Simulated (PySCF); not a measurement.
# CH8AsNSi: core binding energies at several levels of theory, part 2 of 3

PySCF 2.14.0. Atoms count from 0. The steps go on from the part before.

## (6) Core holes by ΔSCF: PBE, X2C

What the job is given:

```
{"job": {"kind": "xps", "xc": "PBE"}, "charge": 0, "multiplicity": 1}
C     -1.255658     1.173399     0.184680
N     -1.212841    -0.248459    -0.055080
Si     0.211569    -1.089966    -0.558080
As     1.923793    -1.140096     1.106651
H     -0.951414     1.471439     1.207563
H     -2.265355     1.579276     0.006891
H     -0.580317     1.690462    -0.516268
H     -1.912414    -0.777082     0.454090
H     -0.180043    -2.506329    -0.828538
H      0.735117    -0.438317    -1.798757
H      2.970274    -1.612714     0.099476
H      2.269449     0.327026     0.861811
```

With the program's defaults for keys left out, this is: delta-SCF UKS PBE, pcX-2 on the ionised atom, pcseg-1 elsewhere, spin-free X2C.

The program printed:

```text
ground state, core basis on atom 0 (C), 144 functions
  cycle   1  E = -2642.24133888  |g| = 4.50e-01
  cycle   2  E = -2642.11898348  |g| = 8.42e-01
  cycle   3  E = -2642.29090326  |g| = 1.24e-01
  cycle   4  E = -2642.29488377  |g| = 4.19e-02
  cycle   5  E = -2642.29533433  |g| = 9.48e-03
  cycle   6  E = -2642.29536258  |g| = 2.17e-03
  cycle   7  E = -2642.29536349  |g| = 5.64e-04
  cycle   8  E = -2642.29536347  |g| = 1.44e-04
  E(ground) = -2642.29850409 Eh
hole in C 1s of atom 0
  cycle   1  E = -2631.05900108  |g| = 1.52e+00
  cycle   2  E = -2628.03592470  |g| = 2.58e+00
  cycle   3  E = -2631.02669965  |g| = 9.95e-01
  cycle   4  E = -2631.50858311  |g| = 4.92e-01
  cycle   5  E = -2631.59917188  |g| = 1.37e-01
  cycle   6  E = -2631.60636053  |g| = 4.40e-02
  cycle   7  E = -2631.60761685  |g| = 9.33e-03
  cycle   8  E = -2631.60767778  |g| = 2.66e-03
  cycle   9  E = -2631.60768419  |g| = 7.19e-04
  cycle  10  E = -2631.60768452  |g| = 2.80e-04
  E(ion) = -2631.61085027 Eh   <S^2> = 0.7609   hole on atom = 1.000   binding energy = 290.826 eV
ground state, core basis on atom 1 (N), 144 functions
  cycle   1  E = -2642.30859327  |g| = 9.09e-02
  cycle   2  E = -2642.30835430  |g| = 3.89e-02
  cycle   3  E = -2642.30791650  |g| = 5.96e-02
  cycle   4  E = -2642.30867656  |g| = 3.28e-03
  cycle   5  E = -2642.30867982  |g| = 6.47e-04
  cycle   6  E = -2642.30867966  |g| = 8.60e-05
  E(ground) = -2642.31186409 Eh
hole in N 1s of atom 1
  cycle   1  E = -2626.76658141  |g| = 1.89e+00
  cycle   2  E = -2623.54683146  |g| = 2.83e+00
  cycle   3  E = -2627.17705664  |g| = 6.69e-01
  cycle   4  E = -2627.41380150  |g| = 2.90e-01
  cycle   5  E = -2627.46380522  |g| = 1.27e-01
  cycle   6  E = -2627.47517022  |g| = 2.44e-02
  cycle   7  E = -2627.47562742  |g| = 6.47e-03
  cycle   8  E = -2627.47565747  |g| = 2.21e-03
  cycle   9  E = -2627.47565912  |g| = 5.66e-04
  cycle  10  E = -2627.47565821  |g| = 1.06e-04
  E(ion) = -2627.47895147 Eh   <S^2> = 0.7586   hole on atom = 1.000   binding energy = 403.624 eV
ground state, core basis on atom 2 (Si), 155 functions
  cycle   1  E = -2642.36447549  |g| = 2.68e-01
  cycle   2  E = -2642.36433145  |g| = 5.47e-02
  cycle   3  E = -2642.36384616  |g| = 6.47e-02
  cycle   4  E = -2642.36470610  |g| = 1.74e-02
  cycle   5  E = -2642.36477008  |g| = 3.43e-03
  cycle   6  E = -2642.36477463  |g| = 3.02e-04
  E(ground) = -2642.36840842 Eh
hole in Si 1s of atom 2
  cycle   1  E = -2573.53164811  |g| = 4.42e+00
  cycle   2  E = -2572.94130757  |g| = 2.54e+00
  cycle   3  E = -2573.66937551  |g| = 1.12e+00
  cycle   4  E = -2574.46697267  |g| = 4.90e-01
  cycle   5  E = -2574.61601243  |g| = 1.59e-01
  cycle   6  E = -2574.62154003  |g| = 1.19e-01
  cycle   7  E = -2574.62802450  |g| = 2.75e-02
  cycle   8  E = -2574.62859381  |g| = 5.41e-03
  cycle   9  E = -2574.62860897  |g| = 1.28e-03
  cycle  10  E = -2574.62861328  |g| = 2.68e-04
  E(ion) = -2574.63227501 Eh   <S^2> = 0.7515   hole on atom = 1.000   binding energy = 1843.194 eV
hole in Si 2p of atom 2
  cycle   1  E = -2638.12105007  |g| = 1.24e+00
  cycle   2  E = -2637.54229729  |g| = 1.45e+00
  cycle   3  E = -2638.34109098  |g| = 3.95e-01
  cycle   4  E = -2638.44770458  |g| = 1.49e-01
  cycle   5  E = -2638.45807642  |g| = 8.27e-02
  cycle   6  E = -2638.46141024  |g| = 2.12e-02
  cycle   7  E = -2638.46165702  |g| = 4.49e-03
  cycle   8  E = -2638.46166952  |g| = 1.40e-03
  cycle   9  E = -2638.46167073  |g| = 2.13e-04
  E(ion) = -2638.46532021 Eh   <S^2> = 0.7518   hole on atom = 1.002   binding energy = 106.208 eV
  2p3/2 = 106.016 eV   2p1/2 = 106.640 eV
```

Run time: 13 s. Hardware: 1 thread of Arm Neoverse V2, shared host; peak memory 0.56 GiB.

Binding energies by hole, beside the orbital energy of the ground state; the difference holds orbital relaxation and, for a density functional, its self-interaction error:

```
       hole  stands for                   environment  ΔSCF (eV; 2p as the shell's mean)  −ε (eV)   ⟨S²⟩
  C1s on C0          C0     methyl carbon bonded to N                             290.83    269.9  0.761
  N1s on N1          N1   nitrogen bonded to C, Si, H                             403.62    380.5  0.759
Si1s on Si2         Si2  silicon bonded to As, N, 2 H                            1843.19   1783.7  0.752
Si2p on Si2         Si2  silicon bonded to As, N, 2 H                             106.22     94.2  0.752
```

With the spin-orbit splitting: Si2 2p3/2 106.02, 2p1/2 106.64 eV. The table gives each 2p level as the mean over the whole 2p shell (two parts 2p3/2, one part 2p1/2), which differs a little from the single hole in the log.

## (7) X-ray photoelectron lines: HF, X2C

Same as in step 6 but for these lines:

```diff
@@ -1,2 +1,2 @@
-{"job": {"kind": "xps", "xc": "PBE"}, "charge": 0, "multiplicity": 1}
+{"job": {"kind": "xps", "xc": "HF"}, "charge": 0, "multiplicity": 1}
 C     -1.255658     1.173399     0.184680
```

Method: delta-SCF UKS HF, pcX-2 on the ionised atom, pcseg-1 elsewhere, spin-free X2C.

The program printed:

```text
ground state, core basis on atom 0 (C), 144 functions
  cycle   1  E = -2639.87655938  |g| = 3.36e-01
  cycle   2  E = -2639.92010898  |g| = 9.98e-02
  cycle   3  E = -2639.92394155  |g| = 3.72e-02
  cycle   4  E = -2639.92448097  |g| = 7.45e-03
  cycle   5  E = -2639.92450814  |g| = 2.76e-03
  cycle   6  E = -2639.92451266  |g| = 7.93e-04
  cycle   7  E = -2639.92451317  |g| = 2.14e-04
  E(ground) = -2639.92451317 Eh
hole in C 1s of atom 0
  cycle   1  E = -2628.66006940  |g| = 1.49e+00
  cycle   2  E = -2629.01939277  |g| = 7.48e-01
  cycle   3  E = -2629.20035427  |g| = 1.06e-01
  cycle   4  E = -2629.20505407  |g| = 2.43e-02
  cycle   5  E = -2629.20564483  |g| = 1.63e-02
  cycle   6  E = -2629.20609468  |g| = 9.25e-03
  cycle   7  E = -2629.20632450  |g| = 2.63e-03
  cycle   8  E = -2629.20634089  |g| = 6.67e-04
  cycle   9  E = -2629.20634166  |g| = 2.21e-04
  E(ion) = -2629.20634166 Eh   <S^2> = 0.7894   hole on atom = 1.000   binding energy = 291.656 eV
ground state, core basis on atom 1 (N), 144 functions
  cycle   1  E = -2639.94055179  |g| = 3.25e-02
  cycle   2  E = -2639.94065885  |g| = 5.68e-03
  cycle   3  E = -2639.94066512  |g| = 2.96e-03
  cycle   4  E = -2639.94066697  |g| = 3.92e-04
  E(ground) = -2639.94066697 Eh
hole in N 1s of atom 1
  cycle   1  E = -2624.39053868  |g| = 1.85e+00
  cycle   2  E = -2624.80121668  |g| = 1.04e+00
  cycle   3  E = -2625.09040876  |g| = 1.13e-01
  cycle   4  E = -2625.09492421  |g| = 2.14e-02
  cycle   5  E = -2625.09542416  |g| = 1.15e-02
  cycle   6  E = -2625.09562493  |g| = 4.74e-03
  cycle   7  E = -2625.09566250  |g| = 1.44e-03
  cycle   8  E = -2625.09566582  |g| = 4.47e-04
  E(ion) = -2625.09566582 Eh   <S^2> = 0.7759   hole on atom = 1.000   binding energy = 403.953 eV
ground state, core basis on atom 2 (Si), 155 functions
  cycle   1  E = -2639.99662484  |g| = 7.47e-02
  cycle   2  E = -2639.99686972  |g| = 1.24e-02
  cycle   3  E = -2639.99689211  |g| = 6.17e-03
  cycle   4  E = -2639.99690051  |g| = 8.47e-04
  cycle   5  E = -2639.99690084  |g| = 2.47e-04
  E(ground) = -2639.99690084 Eh
hole in Si 1s of atom 2
  cycle   1  E = -2571.03856147  |g| = 4.32e+00
  cycle   2  E = -2571.96552973  |g| = 1.04e+00
  cycle   3  E = -2572.09380631  |g| = 1.20e-01
  cycle   4  E = -2572.09971278  |g| = 3.32e-02
  cycle   5  E = -2572.10032707  |g| = 7.99e-03
  cycle   6  E = -2572.10039608  |g| = 3.84e-03
  cycle   7  E = -2572.10042145  |g| = 1.85e-03
  cycle   8  E = -2572.10043190  |g| = 9.07e-04
  cycle   9  E = -2572.10043494  |g| = 4.81e-04
  E(ion) = -2572.10043494 Eh   <S^2> = 0.7553   hole on atom = 1.000   binding energy = 1847.557 eV
hole in Si 2p of atom 2
  cycle   1  E = -2635.75325633  |g| = 1.21e+00
  cycle   2  E = -2636.03302509  |g| = 4.40e-01
  cycle   3  E = -2636.08255976  |g| = 4.38e-02
  cycle   4  E = -2636.08381150  |g| = 1.76e-02
  cycle   5  E = -2636.08409759  |g| = 7.54e-03
  cycle   6  E = -2636.08419222  |g| = 4.36e-03
  cycle   7  E = -2636.08423805  |g| = 2.02e-03
  cycle   8  E = -2636.08425186  |g| = 8.42e-04
  cycle   9  E = -2636.08425431  |g| = 4.06e-04
  E(ion) = -2636.08425431 Eh   <S^2> = 0.7631   hole on atom = 1.002   binding energy = 106.469 eV
  2p3/2 = 106.263 eV   2p1/2 = 106.857 eV
```

It took 16 s on 1 thread of Arm Neoverse V2, shared host; peak memory 0.71 GiB.

The holes in one table. −ε is the ground-state orbital energy:

```
       hole  stands for                   environment  ΔSCF (eV; 2p as the shell's mean)  −ε (eV)   ⟨S²⟩
  C1s on C0          C0     methyl carbon bonded to N                             291.66    306.5  0.789
  N1s on N1          N1   nitrogen bonded to C, Si, H                             403.95    423.1  0.776
Si1s on Si2         Si2  silicon bonded to As, N, 2 H                            1847.56   1876.4  0.755
Si2p on Si2         Si2  silicon bonded to As, N, 2 H                             106.46    115.5  0.763
```

With the spin-orbit splitting: Si2 2p3/2 106.26, 2p1/2 106.86 eV. The table gives each 2p level as the mean over the whole 2p shell (two parts 2p3/2, one part 2p1/2), which differs a little from the single hole in the log.

## (8) Core holes by ΔSCF: SCAN, X2C

Same as in step 7 but for these lines:

```diff
@@ -1,2 +1,2 @@
-{"job": {"kind": "xps", "xc": "HF"}, "charge": 0, "multiplicity": 1}
+{"job": {"kind": "xps", "basis": "pcX-1"}, "charge": 0, "multiplicity": 1}
 C     -1.255658     1.173399     0.184680
```

Method: delta-SCF UKS SCAN, pcX-1 on the ionised atom, pcseg-1 elsewhere, spin-free X2C.

The program printed:

```text
ground state, core basis on atom 0 (C), 123 functions
  cycle   1  E = -2643.05979191  |g| = 4.26e-01
  cycle   2  E = -2642.98959694  |g| = 6.79e-01
  cycle   3  E = -2643.10222589  |g| = 8.39e-02
  cycle   4  E = -2643.10398951  |g| = 3.13e-02
  cycle   5  E = -2643.10426938  |g| = 7.43e-03
  cycle   6  E = -2643.10428145  |g| = 1.68e-03
  cycle   7  E = -2643.10428746  |g| = 5.32e-04
  cycle   8  E = -2643.10428186  |g| = 1.50e-04
  E(ground) = -2643.04292861 Eh
hole in C 1s of atom 0
  cycle   1  E = -2631.83330460  |g| = 1.50e+00
  cycle   2  E = -2629.30747123  |g| = 2.33e+00
  cycle   3  E = -2631.89197319  |g| = 9.11e-01
  cycle   4  E = -2632.32066609  |g| = 3.91e-01
  cycle   5  E = -2632.37792883  |g| = 1.19e-01
  cycle   6  E = -2632.38313851  |g| = 3.41e-02
  cycle   7  E = -2632.38386968  |g| = 8.09e-03
  cycle   8  E = -2632.38392182  |g| = 3.22e-03
  cycle   9  E = -2632.38393278  |g| = 1.44e-03
  cycle  10  E = -2632.38393527  |g| = 7.13e-04
  cycle  11  E = -2632.38393438  |g| = 2.70e-04
  E(ion) = -2632.32111808 Eh   <S^2> = 0.7700   hole on atom = 1.000   binding energy = 291.755 eV
ground state, core basis on atom 1 (N), 123 functions
  cycle   1  E = -2643.10463024  |g| = 5.10e-02
  cycle   2  E = -2643.10404886  |g| = 7.15e-02
  cycle   3  E = -2643.10512403  |g| = 9.03e-03
  cycle   4  E = -2643.10513708  |g| = 5.51e-03
  cycle   5  E = -2643.10514433  |g| = 3.61e-04
  E(ground) = -2643.04219519 Eh
hole in N 1s of atom 1
  cycle   1  E = -2627.53515370  |g| = 1.86e+00
  cycle   2  E = -2626.09943791  |g| = 2.29e+00
  cycle   3  E = -2628.07996456  |g| = 5.48e-01
  cycle   4  E = -2628.21116775  |g| = 2.04e-01
  cycle   5  E = -2628.23701178  |g| = 8.15e-02
  cycle   6  E = -2628.24156469  |g| = 1.25e-02
  cycle   7  E = -2628.24169394  |g| = 4.29e-03
  cycle   8  E = -2628.24170970  |g| = 1.77e-03
  cycle   9  E = -2628.24171109  |g| = 7.11e-04
  cycle  10  E = -2628.24171256  |g| = 2.36e-04
  E(ion) = -2628.17787071 Eh   <S^2> = 0.7644   hole on atom = 1.000   binding energy = 404.479 eV
ground state, core basis on atom 2 (Si), 135 functions
  cycle   1  E = -2643.20210117  |g| = 1.85e-01
  cycle   2  E = -2643.20156643  |g| = 6.85e-02
  cycle   3  E = -2643.20098411  |g| = 8.10e-02
  cycle   4  E = -2643.20250235  |g| = 7.63e-03
  cycle   5  E = -2643.20250842  |g| = 9.88e-04
  cycle   6  E = -2643.20250962  |g| = 1.83e-04
  E(ground) = -2643.09992893 Eh
hole in Si 1s of atom 2
  cycle   1  E = -2574.26456380  |g| = 4.35e+00
  cycle   2  E = -2574.21978758  |g| = 2.17e+00
  cycle   3  E = -2574.76925614  |g| = 8.72e-01
  cycle   4  E = -2575.25837089  |g| = 3.17e-01
  cycle   5  E = -2575.32718534  |g| = 7.74e-02
  cycle   6  E = -2575.32888706  |g| = 5.52e-02
  cycle   7  E = -2575.33034678  |g| = 1.49e-02
  cycle   8  E = -2575.33048849  |g| = 3.88e-03
  cycle   9  E = -2575.33049901  |g| = 1.01e-03
  cycle  10  E = -2575.33049904  |g| = 2.16e-04
  E(ion) = -2575.23657326 Eh   <S^2> = 0.7525   hole on atom = 1.000   binding energy = 1846.656 eV
hole in Si 2p of atom 2
  cycle   1  E = -2638.92290258  |g| = 1.23e+00
  cycle   2  E = -2638.65423636  |g| = 1.18e+00
  cycle   3  E = -2639.17416259  |g| = 3.20e-01
  cycle   4  E = -2639.24751491  |g| = 9.35e-02
  cycle   5  E = -2639.25257634  |g| = 3.91e-02
  cycle   6  E = -2639.25333532  |g| = 1.29e-02
  cycle   7  E = -2639.25341995  |g| = 4.10e-03
  cycle   8  E = -2639.25343016  |g| = 1.02e-03
  cycle   9  E = -2639.25343249  |g| = 1.88e-04
  E(ion) = -2639.16225772 Eh   <S^2> = 0.7517   hole on atom = 1.002   binding energy = 107.149 eV
  2p3/2 = 106.927 eV   2p1/2 = 107.547 eV
```

Run time: 17 s. Hardware: 1 thread of Arm Neoverse V2, shared host; peak memory 0.54 GiB.

The holes in one table. −ε is the ground-state orbital energy:

```
       hole  stands for                   environment  ΔSCF (eV; 2p as the shell's mean)  −ε (eV)   ⟨S²⟩
  C1s on C0          C0     methyl carbon bonded to N                             291.76    274.3  0.770
  N1s on N1          N1   nitrogen bonded to C, Si, H                             404.48    385.5  0.764
Si1s on Si2         Si2  silicon bonded to As, N, 2 H                            1846.66   1793.7  0.752
Si2p on Si2         Si2  silicon bonded to As, N, 2 H                             107.13     96.5  0.752
```

With the spin-orbit splitting: Si2 2p3/2 106.93, 2p1/2 107.55 eV. The table gives each 2p level as the mean over the whole 2p shell (two parts 2p3/2, one part 2p1/2), which differs a little from the single hole in the log.

## (9) Core holes by ΔSCF: SCAN, X2C

Same as in step 8 but for these lines:

```diff
@@ -1,2 +1,2 @@
-{"job": {"kind": "xps", "basis": "pcX-1"}, "charge": 0, "multiplicity": 1}
+{"job": {"kind": "xps", "basis": "def2-TZVP"}, "charge": 0, "multiplicity": 1}
 C     -1.255658     1.173399     0.184680
```

With the program's defaults for keys left out, this is: delta-SCF UKS SCAN, def2-TZVP on the ionised atom, pcseg-1 elsewhere, spin-free X2C.

The program printed:

```text
ground state, core basis on atom 0 (C), 130 functions
  cycle   1  E = -2643.07610110  |g| = 4.36e-01
  cycle   2  E = -2642.99866594  |g| = 7.05e-01
  cycle   3  E = -2643.12079791  |g| = 8.76e-02
  cycle   4  E = -2643.12278160  |g| = 3.18e-02
  cycle   5  E = -2643.12306266  |g| = 7.81e-03
  cycle   6  E = -2643.12308227  |g| = 1.80e-03
  cycle   7  E = -2643.12308229  |g| = 6.07e-04
  cycle   8  E = -2643.12308150  |g| = 1.71e-04
  E(ground) = -2643.06209270 Eh
hole in C 1s of atom 0
  cycle   1  E = -2631.85125802  |g| = 1.46e+00
  cycle   2  E = -2629.35477147  |g| = 2.18e+00
  cycle   3  E = -2631.83523917  |g| = 9.61e-01
  cycle   4  E = -2632.32238871  |g| = 3.97e-01
  cycle   5  E = -2632.38290562  |g| = 1.23e-01
  cycle   6  E = -2632.38861206  |g| = 3.74e-02
  cycle   7  E = -2632.38952563  |g| = 8.59e-03
  cycle   8  E = -2632.38957969  |g| = 3.51e-03
  cycle   9  E = -2632.38959130  |g| = 1.54e-03
  cycle  10  E = -2632.38959279  |g| = 8.50e-04
  cycle  11  E = -2632.38959638  |g| = 2.57e-04
  E(ion) = -2632.32683681 Eh   <S^2> = 0.7690   hole on atom = 1.000   binding energy = 292.121 eV
ground state, core basis on atom 1 (N), 130 functions
  cycle   1  E = -2643.13605824  |g| = 2.24e-02
  cycle   2  E = -2643.13601683  |g| = 2.52e-02
  cycle   3  E = -2643.13616086  |g| = 4.98e-03
  cycle   4  E = -2643.13616391  |g| = 2.67e-03
  cycle   5  E = -2643.13616656  |g| = 5.58e-04
  cycle   6  E = -2643.13616811  |g| = 6.04e-05
  E(ground) = -2643.07381462 Eh
hole in N 1s of atom 1
  cycle   1  E = -2627.56102816  |g| = 1.81e+00
  cycle   2  E = -2626.06056753  |g| = 2.16e+00
  cycle   3  E = -2628.04630817  |g| = 6.10e-01
  cycle   4  E = -2628.22608848  |g| = 1.93e-01
  cycle   5  E = -2628.24767525  |g| = 8.94e-02
  cycle   6  E = -2628.25308225  |g| = 1.35e-02
  cycle   7  E = -2628.25323749  |g| = 4.54e-03
  cycle   8  E = -2628.25325547  |g| = 1.83e-03
  cycle   9  E = -2628.25326077  |g| = 7.28e-04
  cycle  10  E = -2628.25325995  |g| = 2.74e-04
  E(ion) = -2628.18944903 Eh   <S^2> = 0.7639   hole on atom = 1.000   binding energy = 405.024 eV
ground state, core basis on atom 2 (Si), 132 functions
  cycle   1  E = -2643.15184266  |g| = 4.63e-02
  cycle   2  E = -2643.15180992  |g| = 3.69e-02
  cycle   3  E = -2643.15203068  |g| = 9.00e-03
  cycle   4  E = -2643.15205673  |g| = 1.57e-03
  cycle   5  E = -2643.15206033  |g| = 8.20e-04
  cycle   6  E = -2643.15205934  |g| = 1.43e-04
  E(ground) = -2643.05034225 Eh
hole in Si 1s of atom 2
  cycle   1  E = -2574.19601861  |g| = 2.95e+00
  cycle   2  E = -2574.00397575  |g| = 1.83e+00
  cycle   3  E = -2574.65077662  |g| = 7.83e-01
  cycle   4  E = -2575.11318735  |g| = 2.05e-01
  cycle   5  E = -2575.13971206  |g| = 7.43e-02
  cycle   6  E = -2575.14220819  |g| = 3.46e-02
  cycle   7  E = -2575.14279011  |g| = 9.96e-03
  cycle   8  E = -2575.14285161  |g| = 2.70e-03
  cycle   9  E = -2575.14285607  |g| = 6.73e-04
  cycle  10  E = -2575.14285588  |g| = 2.77e-04
  E(ion) = -2575.04947053 Eh   <S^2> = 0.7523   hole on atom = 1.000   binding energy = 1850.398 eV
hole in Si 2p of atom 2
  cycle   1  E = -2638.87289166  |g| = 1.19e+00
  cycle   2  E = -2638.53398308  |g| = 1.16e+00
  cycle   3  E = -2639.09895624  |g| = 3.61e-01
  cycle   4  E = -2639.19482143  |g| = 9.23e-02
  cycle   5  E = -2639.19907395  |g| = 4.87e-02
  cycle   6  E = -2639.20028875  |g| = 1.36e-02
  cycle   7  E = -2639.20038758  |g| = 2.95e-03
  cycle   8  E = -2639.20039428  |g| = 9.15e-04
  cycle   9  E = -2639.20039487  |g| = 2.33e-04
  E(ion) = -2639.11121003 Eh   <S^2> = 0.7516   hole on atom = 1.003   binding energy = 107.189 eV
  2p3/2 = 106.972 eV   2p1/2 = 107.583 eV
```

It took 19 s on 1 thread of Arm Neoverse V2, shared host; peak memory 0.54 GiB.

Binding energies by hole, beside the orbital energy of the ground state; the difference holds orbital relaxation and, for a density functional, its self-interaction error:

```
       hole  stands for                   environment  ΔSCF (eV; 2p as the shell's mean)  −ε (eV)   ⟨S²⟩
  C1s on C0          C0     methyl carbon bonded to N                             292.12    274.4  0.769
  N1s on N1          N1   nitrogen bonded to C, Si, H                             405.02    385.7  0.764
Si1s on Si2         Si2  silicon bonded to As, N, 2 H                            1850.40   1794.6  0.752
Si2p on Si2         Si2  silicon bonded to As, N, 2 H                             107.18     96.5  0.752
```

With the spin-orbit splitting: Si2 2p3/2 106.97, 2p1/2 107.58 eV. The table gives each 2p level as the mean over the whole 2p shell (two parts 2p3/2, one part 2p1/2), which differs a little from the single hole in the log.

[end of part 2 of 3]
